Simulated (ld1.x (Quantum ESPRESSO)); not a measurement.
# Ho: an ultrasoft potential and its near relatives

One potential is built and tested. Then a few of its settings are changed, to learn what that costs or gains.

Method: ld1.x (Quantum ESPRESSO) 7.5, PBE, scalar-relativistic.

1 further run of the same task is left out (set aside as unsound or not needed).

## (1) The design

The settings as typed:

- element: holmium (Ho, Z = 67)
- type: ultrasoft
- frozen core: [Kr] 4d10
- valence charge: 21
- reference configuration: 4f11 5s2 5p6 5d0 6s2 6p0
- partial waves: 5s (bound): rcut 1.85, rcutus 2.20 bohr; 6s (bound): rcut 1.85, rcutus 2.20 bohr; 5p (bound): rcut 2.05, rcutus 2.70 bohr; 6p (bound, empty): rcut 2.05, rcutus 2.70 bohr; 5d (bound, empty): rc 0.80 bohr; 5d channel at 1.85 Ry: rc 0.80 bohr; 4f (bound): rcut 0.55, rcutus 0.70 bohr; 4f channel at 2.25 Ry: rcut 0.55, rcutus 0.70 bohr
- local potential: all-electron potential smoothed inside 2.65 bohr (lloc = -1)
- core correction: not asked for
- augmentation charge: built from norm-conserving waves at rcut, not smoothed further

## (2) The first potential

Contents of Ho.in:

```
 &input
   title='Ho', zed=67., rel=1, dft='PBE', iswitch=3,
   config='[Xe] 4f11 5d0 6s2 6p0',
   nld=4, rlderiv=2.95, eminld=-6.0, emaxld=5.0, deld=0.02
 /
 &inputp
   pseudotype=3, tm=.true., lloc=-1, rcloc=2.65,
   nlcc=.false.,
   file_pseudopw='Ho.UPF', file_wfcaegen='ae.wfc', file_wfcncgen='nc.wfc', file_beta='beta', file_chi='chi', file_wfcusgen='us.wfc'
 /
8
5S  1  0   2.00   0.00  1.85  2.20  0.0
6S  2  0   2.00   0.00  1.85  2.20  0.0
5P  2  1   6.00   0.00  2.05  2.70  0.0
6P  3  1   0.00   0.00  2.05  2.70  0.0
5D  3  2   0.00   0.00  0.80  0.80  0.0
5D  3  2   0.00   1.85  0.80  0.80  0.0
4F  4  3  11.00   0.00  0.55  0.70  0.0
4F  4  3   0.00   2.25  0.55  0.70  0.0
 &test
   configts(1)='4f11 5s2 5p6 5d0 6s2 6p0'
 /
```

Command:

```
$ ld1.x < Ho.in > Ho.out
```

The output, Ho.out (without the banner and most projector matrices):

```text
     Program LD1 v.7.5
     --------------------------- All-electron run ----------------------------

     Ho
     scalar relativistic calculation

     atomic number is 67.00
     dft =PBE   lsd =0 sic =0 latt =0  beta=0.20 tr2=1.0E-14
     Exchange-correlation= PBE
                           (   1   4   3   4   0   0   0)
     mesh =1265 r(mesh) =  99.01857 a.u. xmin = -7.00 dx = 0.01250
     1 Ry =  13.60569312 eV, c = 137.03599908

     n l     nl                  e(Ry)          e(Ha)          e(eV)
     1 0     1S 1( 2.00)     -4079.2450     -2039.6225    -55500.9551
     2 0     2S 1( 2.00)      -682.3114      -341.1557     -9283.3201
     2 1     2P 1( 6.00)      -604.4129      -302.2064     -8223.4560
     3 0     3S 1( 2.00)      -152.3901       -76.1951     -2073.3734
     3 1     3P 1( 6.00)      -128.5900       -64.2950     -1749.5567
     4 0     4S 1( 2.00)       -30.0998       -15.0499      -409.5280
     4 1     4P 1( 6.00)       -22.2694       -11.1347      -302.9907
     3 2     3D 1(10.00)       -98.4148       -49.2074     -1339.0017
     5 0     5S 1( 2.00)        -3.7025        -1.8513       -50.3753
     5 1     5P 1( 6.00)        -1.9011        -0.9505       -25.8656
     4 2     4D 1(10.00)       -11.6975        -5.8488      -159.1532
     4 3     4F 1(11.00)        -0.2309        -0.1155        -3.1421
     5 2     5D 1( 0.00)        -0.0766        -0.0383        -1.0416
     6 0     6S 1( 2.00)        -0.2784        -0.1392        -3.7880
     6 1     6P 1( 0.00)        -0.0843        -0.0421        -1.1463

     final scf error:  9.4E-15 reached in  24 iterations

     Etot =  -25232.704068 Ry,  -12616.352034 Ha, -343308.428208 eV

     Ekin =   27292.082600 Ry,   13646.041300 Ha,  371327.700542 eV
     Encl =  -61840.447780 Ry,  -30920.223890 Ha, -841382.155078 eV
     Eh   =    9856.161961 Ry,    4928.080980 Ha,  134099.915006 eV
     Exc  =    -540.500848 Ry,    -270.250424 Ha,   -7353.888677 eV

     normalization and overlap integrals

     s(1S/1S) =  1.000000  <r> =   0.0207  <r2> =    0.0006  r(max) =   0.0132
     s(2S/2S) =  1.000000  <r> =   0.0881  <r2> =    0.0092  r(max) =   0.0749
     s(2P/2P) =  1.000000  <r> =   0.0781  <r2> =    0.0074  r(max) =   0.0605
     s(3S/3S) =  1.000000  <r> =   0.2298  <r2> =    0.0604  r(max) =   0.2113
     s(3P/3P) =  1.000000  <r> =   0.2289  <r2> =    0.0607  r(max) =   0.2086
     s(4S/4S) =  1.000000  <r> =   0.5188  <r2> =    0.3038  r(max) =   0.4821
     s(4P/4P) =  1.000000  <r> =   0.5501  <r2> =    0.3443  r(max) =   0.5068
     s(3D/3D) =  1.000000  <r> =   0.2079  <r2> =    0.0507  r(max) =   0.1687
     s(5S/5S) =  1.000000  <r> =   1.2768  <r2> =    1.8375  r(max) =   1.1420
     s(5P/5P) =  1.000000  <r> =   1.5214  <r2> =    2.6430  r(max) =   1.2941
     s(4D/4D) =  1.000000  <r> =   0.5964  <r2> =    0.4131  r(max) =   0.5261
     s(4F/4F) =  1.000001  <r> =   0.8561  <r2> =    1.0316  r(max) =   0.5261
     s(5D/5D) =  1.000000  <r> =   3.5967  <r2> =   16.9538  r(max) =   2.1071
     s(6S/6S) =  1.000000  <r> =   4.0657  <r2> =   18.8738  r(max) =   3.4308
     s(6P/6P) =  1.000000  <r> =   5.9222  <r2> =   40.6555  r(max) =   4.7484

     ------------------------ End of All-electron run ------------------------

     --------------------- Generating US pseudopotential ---------------------

      Generating local potential from pseudized AE potential:
      Matching radius rcloc =   2.6500

      Local pseudo, rcloc= 2.639 Estimated cut-off energy=     3.57 Ry

      Wfc   5S  rcut= 1.859  Using Troullier-Martins method
      Wfc-us  5S rcutus= 2.215  Estimated cut-off energy=    11.43 Ry

      Wfc   6S  rcut= 1.859  Using Troullier-Martins method
      Wfc-us  6S rcutus= 2.215  Estimated cut-off energy=    23.21 Ry

      Wfc   5P  rcut= 2.055  Using Troullier-Martins method
      Wfc-us  5P rcutus= 2.706  Estimated cut-off energy=    11.85 Ry

      Wfc   6P  rcut= 2.055  Using Troullier-Martins method
      Wfc-us  6P rcutus= 2.706  Estimated cut-off energy=    22.21 Ry

      Wfc   5D  rcut= 0.795  Using Troullier-Martins method

      Wfc   5D  rcut= 0.795  Using Troullier-Martins method

      Wfc   4F  rcut= 0.546  Using Troullier-Martins method
      Wfc-us  4F rcutus= 0.701  Estimated cut-off energy=   314.38 Ry

      Wfc   4F  rcut= 0.546  Using Troullier-Martins method
      Wfc-us  4F rcutus= 0.701  Estimated cut-off energy=   323.40 Ry

     ------------------- End of pseudopotential generation -------------------

     [... the all-electron block is printed once more ...]


     Computing logarithmic derivative in   2.93462

       Warning: n=4, l=3 expected 0 nodes, found 1
       Setting wfc to zero for this iteration
       (This warning will only be printed once per wavefunction)

       Warning: n=1, l=0 expected 0 nodes, found 1
       Setting wfc to zero for this iteration
       (This warning will only be printed once per wavefunction)

       Warning: n=2, l=1 expected 0 nodes, found 1
       Setting wfc to zero for this iteration
       (This warning will only be printed once per wavefunction)

       Warning: n=3, l=2 expected 0 nodes, found 2
       Setting wfc to zero for this iteration
       (This warning will only be printed once per wavefunction)

       Zero norm: self consistency problem; state:  4 (l=  2, j=0.0)
     Computing logarithmic derivative in   2.93462
     Computing the partial wave expansion
     R is outside the sphere for l=    0 j= 0.00
     R is outside the sphere for l=    0 j= 0.00
     R is outside the sphere for l=    1 j= 0.00
     R is outside the sphere for l=    1 j= 0.00
     R is outside the sphere for l=    2 j= 0.00
     R is outside the sphere for l=    2 j= 0.00
     R is outside the sphere for l=    3 j= 0.00
     R is outside the sphere for l=    3 j= 0.00

     ---------------------- Testing the pseudopotential ----------------------

     Ho
     scalar relativistic calculation

     atomic number is 67.00   valence charge is 21.00
     dft =PBE   lsd =0 sic =0 latt =0  beta=0.20 tr2=1.0E-14
     mesh =1265 r(mesh) =  99.01857 xmin = -7.00 dx = 0.01250

     n l     nl             e AE (Ry)        e PS (Ry)    De AE-PS (Ry)
     4 3     4F   1(11.00)       -0.23094       -0.38045        0.14951  !
     1 0     5S   1( 2.00)       -3.70252       -3.83669        0.13417  !
     2 1     5P   1( 6.00)       -1.90109       -2.02819        0.12710  !
     3 2     5D   1( 0.00)       -0.07655       -0.07655        0.00000
     2 0     6S   1( 2.00)       -0.27842       -0.24967       -0.02875  !
     3 1     6P   1( 0.00)       -0.08425       -0.10275        0.01849  !

     eps = 3.3E-15  iter = 28

     Etot =  -25232.704068 Ry,  -12616.352034 Ha, -343308.428208 eV
     Etotps =  -338.993602 Ry,    -169.496801 Ha,   -4612.242926 eV

     Ekin =     322.792251 Ry,     161.396126 Ha,    4391.812314 eV
     Encl =    -691.940644 Ry,    -345.970322 Ha,   -9414.332055 eV
     Ehrt =     324.558505 Ry,     162.279252 Ha,    4415.843416 eV
     Ecxc =     -33.107523 Ry,     -16.553761 Ha,    -450.450795 eV
     Epseu=    -261.296192 Ry,    -130.648096 Ha,   -3555.115806 eV

     ---------------------- End of pseudopotential test ----------------------
```

Wall time 5.1 s (1 thread, shared host). This counts the later configuration tests of the new file too.

Partial waves on a coarse radial grid (AE all-electron, PS pseudo):

| r (bohr) | 4f AE | 4f PS |
| --- | --- | --- |
| 0.135 | 0.2012 | 0.0278 |
| 0.270 | 0.7160 | 0.3044 |
| 0.405 | 1.0316 | 0.8158 |
| 0.540 | 1.1003 | 1.0859 |
| 0.675 | 1.0365 | 1.0367 |
| 0.810 | 0.9256 | 0.9256 |
| 0.945 | 0.8077 | 0.8077 |
| 1.080 | 0.6984 | 0.6984 |
| 1.215 | 0.6023 | 0.6023 |
| 1.350 | 0.5195 | 0.5195 |
| 1.485 | 0.4488 | 0.4488 |
| 1.620 | 0.3888 | 0.3888 |
| 1.755 | 0.3379 | 0.3379 |
| 1.890 | 0.2946 | 0.2946 |
| 2.025 | 0.2578 | 0.2578 |
| 2.160 | 0.2265 | 0.2265 |
| 2.295 | 0.1997 | 0.1997 |
| 2.430 | 0.1768 | 0.1768 |
| 2.565 | 0.1570 | 0.1570 |
| 2.700 | 0.1399 | 0.1399 |
| 2.835 | 0.1251 | 0.1251 |
| 2.970 | 0.1123 | 0.1123 |
| 3.105 | 0.1010 | 0.1010 |
| 3.240 | 0.0912 | 0.0912 |
| 3.375 | 0.0826 | 0.0826 |
| 3.510 | 0.0749 | 0.0749 |

## (3) Testing the new file in other configurations

Contents of Ho.test.in:

```
 &input
   title='Ho', zed=67., rel=1, dft='PBE', iswitch=2,
   config='[Xe] 4f11 5d0 6s2 6p0'
 /
 &test
   file_pseudo='Ho.UPF', nconf=8,
   configts(1)='4f11 5s2 5p6 5d0 6s2 6p0',
   configts(2)='4f11 5s2 5p6 5d0 6s1 6p0',
   configts(3)='4f11 5s2 5p6 5d0 6s0 6p0',
   configts(4)='4f10 5s2 5p6 5d0 6s0 6p0',
   configts(5)='4f11 5s2 5p6 5d0 6s0 6p2',
   configts(6)='4f11 5s2 5p6 5d0 6s0 6p1',
   configts(7)='4f11 5s2 5p6 5d0.5 6s1.5 6p0',
   configts(8)='4f11 5s2 5p6 5d0 6s1 6p1'
 /
```

Command:

```
$ ld1.x < Ho.test.in > Ho.test.out
```

Ho.test.out, the pseudopotential blocks, each with the warnings that came before it:

```text
     Warning: n=1, l=0 expected 0 nodes, found 1
     Warning: n=2, l=1 expected 0 nodes, found 1
     Warning: n=3, l=2 expected 0 nodes, found 2
     Warning: n=4, l=3 expected 0 nodes, found 1
     ---------------------- Testing the pseudopotential ----------------------

     Ho
     scalar relativistic calculation

     atomic number is 67.00   valence charge is 21.00
     dft =PBE   lsd =0 sic =0 latt =0  beta=0.20 tr2=1.0E-14
     mesh =1265 r(mesh) =  99.01857 xmin = -7.00 dx = 0.01250

     n l     nl             e AE (Ry)        e PS (Ry)    De AE-PS (Ry)
     4 3     4F   1(11.00)       -0.23094       -0.38045        0.14951  !
     1 0     5S   1( 2.00)       -3.70252       -3.83669        0.13417  !
     2 1     5P   1( 6.00)       -1.90109       -2.02819        0.12710  !
     3 2     5D   1( 0.00)       -0.07655       -0.07655        0.00000
     2 0     6S   1( 2.00)       -0.27842       -0.24967       -0.02875  !
     3 1     6P   1( 0.00)       -0.08425       -0.10275        0.01849  !

     eps = 2.2E-15  iter = 28

     Etot =  -25232.704068 Ry,  -12616.352034 Ha, -343308.428208 eV
     Etotps =  -338.993603 Ry,    -169.496801 Ha,   -4612.242927 eV

     Ekin =     322.792251 Ry,     161.396126 Ha,    4391.812315 eV
     Encl =    -691.940644 Ry,    -345.970322 Ha,   -9414.332056 eV
     Ehrt =     324.558505 Ry,     162.279252 Ha,    4415.843417 eV
     Ecxc =     -33.107523 Ry,     -16.553761 Ha,    -450.450795 eV
     Epseu=    -261.296192 Ry,    -130.648096 Ha,   -3555.115807 eV

     ---------------------- End of pseudopotential test ----------------------

     ---------------------- Testing the pseudopotential ----------------------

     Ho
     [...]
     n l     nl             e AE (Ry)        e PS (Ry)    De AE-PS (Ry)
     4 3     4F   1(11.00)       -0.70925       -0.80347        0.09421  !
     1 0     5S   1( 2.00)       -4.18590       -4.26300        0.07710  !
     2 1     5P   1( 6.00)       -2.38334       -2.45481        0.07147  !
     3 2     5D   1( 0.00)       -0.49731       -0.49731        0.00000
     2 0     6S   1( 1.00)       -0.65789       -0.57730       -0.08059  !
     3 1     6P   1( 0.00)       -0.40079       -0.39735       -0.00344

     eps = 8.6E-15  iter = 30

     Etot =  -25232.240386 Ry,  -12616.120193 Ha, -343302.119493 eV
     Etotps =  -338.582512 Ry,    -169.291256 Ha,   -4606.649751 eV
     dEtot_ae =       0.463682 Ry
     dEtot_ps =       0.411091 Ry,   Delta E=       0.052591 Ry

     [...]
     ---------------------- End of pseudopotential test ----------------------

     ---------------------- Testing the pseudopotential ----------------------

     Ho
     [...]
     n l     nl             e AE (Ry)        e PS (Ry)    De AE-PS (Ry)
     4 3     4F   1(11.00)       -1.26996       -1.28676        0.01680  !
     1 0     5S   1( 2.00)       -4.75287       -4.75198       -0.00089
     2 1     5P   1( 6.00)       -2.94598       -2.94314       -0.00284
     3 2     5D   1( 0.00)       -0.99377       -0.99377        0.00000
     2 0     6S   1( 0.00)       -1.08035       -0.91314       -0.16720  !
     3 1     6P   1( 0.00)       -0.75086       -0.73261       -0.01825  !

     eps = 6.9E-15  iter = 24

     Etot =  -25231.372311 Ry,  -12615.686156 Ha, -343290.308738 eV
     Etotps =  -337.832518 Ry,    -168.916259 Ha,   -4596.445571 eV
     dEtot_ae =       1.331757 Ry
     dEtot_ps =       1.161084 Ry,   Delta E=       0.170672 Ry

     [...]
     ---------------------- End of pseudopotential test ----------------------

     Warning: n=2, l=0 expected 1 nodes, found 2
     Warning: n=3, l=1 expected 1 nodes, found 2
     ---------------------- Testing the pseudopotential ----------------------

     Ho
     [...]
     n l     nl             e AE (Ry)        e PS (Ry)    De AE-PS (Ry)
     4 3     4F   1(10.00)       -2.57904       -2.74002        0.16099  !
     1 0     5S   1( 2.00)       -5.88984       -5.98624        0.09640  !
     2 1     5P   1( 6.00)       -4.00596       -4.06705        0.06109  !
     3 2     5D   1( 0.00)       -1.83203       -1.83203        0.00000
     2 0     6S   1( 0.00)       -1.71921       -1.71921        0.00000
     3 1     6P   1( 0.00)       -1.29305       -1.29305        0.00000

     eps = 8.4E-15  iter = 38

     Etot =  -25229.464161 Ry,  -12614.732080 Ha, -343264.347028 eV
     Etotps =  -335.846330 Ry,    -167.923165 Ha,   -4569.422097 eV
     dEtot_ae =       3.239907 Ry
     dEtot_ps =       3.147273 Ry,   Delta E=       0.092634 Ry

     [...]
     ---------------------- End of pseudopotential test ----------------------

     ---------------------- Testing the pseudopotential ----------------------

     Ho
     [...]
     n l     nl             e AE (Ry)        e PS (Ry)    De AE-PS (Ry)
     4 3     4F   1(11.00)       -0.43731       -0.48781        0.05050  !
     1 0     5S   1( 2.00)       -3.91642       -3.96537        0.04895  !
     2 1     5P   1( 6.00)       -2.11234       -2.16190        0.04956  !
     3 2     5D   1( 0.00)       -0.22294       -0.22294        0.00000
     2 0     6S   1( 0.00)       -0.38958       -0.31818       -0.07140  !
     3 1     6P   1( 2.00)       -0.17001       -0.16200       -0.00801  !

     eps = 4.9E-15  iter = 26

     Etot =  -25232.289782 Ry,  -12616.144891 Ha, -343302.791566 eV
     Etotps =  -338.690554 Ry,    -169.345277 Ha,   -4608.119738 eV
     dEtot_ae =       0.414286 Ry
     dEtot_ps =       0.303049 Ry,   Delta E=       0.111237 Ry

     [...]
     ---------------------- End of pseudopotential test ----------------------

     ---------------------- Testing the pseudopotential ----------------------

     Ho
     [...]
     n l     nl             e AE (Ry)        e PS (Ry)    De AE-PS (Ry)
     4 3     4F   1(11.00)       -0.81097       -0.82564        0.01467  !
     1 0     5S   1( 2.00)       -4.29118       -4.30516        0.01398  !
     2 1     5P   1( 6.00)       -2.48652       -2.50219        0.01567  !
     3 2     5D   1( 0.00)       -0.57460       -0.57460        0.00000
     2 0     6S   1( 0.00)       -0.71654       -0.60787       -0.10867  !
     3 1     6P   1( 1.00)       -0.45480       -0.42448       -0.03032  !

     eps = 7.8E-15  iter = 27

     Etot =  -25231.980809 Ry,  -12615.990404 Ha, -343298.587770 eV
     Etotps =  -338.400016 Ry,    -169.200008 Ha,   -4604.166775 eV
     dEtot_ae =       0.723259 Ry
     dEtot_ps =       0.593586 Ry,   Delta E=       0.129673 Ry

     [...]
     ---------------------- End of pseudopotential test ----------------------
```

2 tests gave no usable energy difference (4f11 5s2 5p6 5d0.5 6s1.5 6p0; 4f11 5s2 5p6 5d0 6s1 6p1); the test run stopped with "negative rho".

Excitation and ionisation energies from 4f11 5s2 5p6 5d0 6s2 6p0, with the error of the potential. A star marks tests that logged a warning. The frozen-core shift comes from a second all-electron run, not shown, with the core orbitals held at their reference shape; it is that run's ΔE less the relaxed one.

```csv
valence configuration,charge,ΔE all-electron (eV),error AE − PS (meV),frozen-core shift (meV)
4f11 5s2 5p6 5d0 6s1 6p0,+1,6.309,+716,+3.3
4f11 5s2 5p6 5d0 6s0 6p0,+2,18.119,+2322,+8.7
4f10 5s2 5p6 5d0 6s0 6p0 *,+3,44.081,+1260,+12
4f11 5s2 5p6 5d0 6s0 6p2,0,5.637,+1513,+3.2
4f11 5s2 5p6 5d0 6s0 6p1,+1,9.840,+1764,+4.8
```

## (4) Does it scatter like the atom?

Taken from the files of the generation run. The phase is arctan(r·u′/u) with u = r·R, unwrapped, with energies in Ry. A pole is an energy at which the radial function vanishes at the test radius. The pseudo phase is shifted by a multiple of π to meet the all-electron one at the reference energy. Levels narrower than the energy grid can be missing from the poles. The last column is the largest difference on the grid between −1 and +1 Ry.

```tsv
channel	radius (bohr)	reference (Ry)	poles AE	poles PS	window around the reference with phases within 0.05 rad (Ry)	largest difference near zero (rad)
s	2.94	-0.28	-3.67, 2.33	-3.80, 0.72	not even at the reference energy	1.817
p	2.94	-0.08	-1.77, 3.69	-1.89, 0.33	not even at the reference energy	2.566
d	2.94	-0.08	0.73	0.52	not even at the reference energy	0.649
f	2.94	-0.23	-0.20, 3.56	-0.35, 3.45	not even at the reference energy	2.683
```

Phases (rad) along the scan:

| E (Ry) | f AE | f PS | d AE | d PS |
| --- | --- | --- | --- | --- |
| -6.00 | 1.440 | 1.439 | 1.431 | 1.430 |
| -5.48 | 1.434 | 1.433 | 1.424 | 1.423 |
| -4.96 | 1.428 | 1.427 | 1.416 | 1.415 |
| -4.44 | 1.421 | 1.420 | 1.407 | 1.405 |
| -3.92 | 1.413 | 1.412 | 1.396 | 1.394 |
| -3.40 | 1.403 | 1.402 | 1.382 | 1.380 |
| -2.88 | 1.392 | 1.390 | 1.365 | 1.361 |
| -2.36 | 1.378 | 1.375 | 1.341 | 1.335 |
| -1.84 | 1.359 | 1.356 | 1.305 | 1.296 |
| -1.32 | 1.334 | 1.329 | 1.245 | 1.226 |
| -0.80 | 1.294 | 1.281 | 1.110 | 1.045 |
| -0.28 | 0.909 | -1.774 | 0.487 | -0.162 |
| 0.24 | -1.912 | -1.938 | -1.262 | -1.435 |
| 0.76 | -2.068 | -2.115 | -1.581 | -1.642 |
| 1.28 | -2.479 | -2.648 | -1.712 | -1.756 |
| 1.80 | -3.703 | -3.924 | -1.835 | -1.888 |
| 2.32 | -4.374 | -4.437 | -2.051 | -2.150 |
| 2.84 | -4.581 | -4.609 | -2.766 | -3.018 |
| 3.36 | -4.682 | -4.700 | -4.031 | -4.097 |
| 3.88 | -4.754 | -4.768 | -4.414 | -4.418 |
| 4.40 | -4.821 | -4.834 | -4.550 | -4.544 |
| 4.92 | -4.907 | -4.922 | -4.622 | -4.613 |

## (5) Cutoff and ghost test in a Bessel basis

This step uses the generator's waves and projectors in a separate script. Basis: spherical Bessel functions vanishing at 20 bohr, q² up to the cutoff; potential fixed at the reference.

The ghost test is not conclusive.

[end of part 1 of 2]
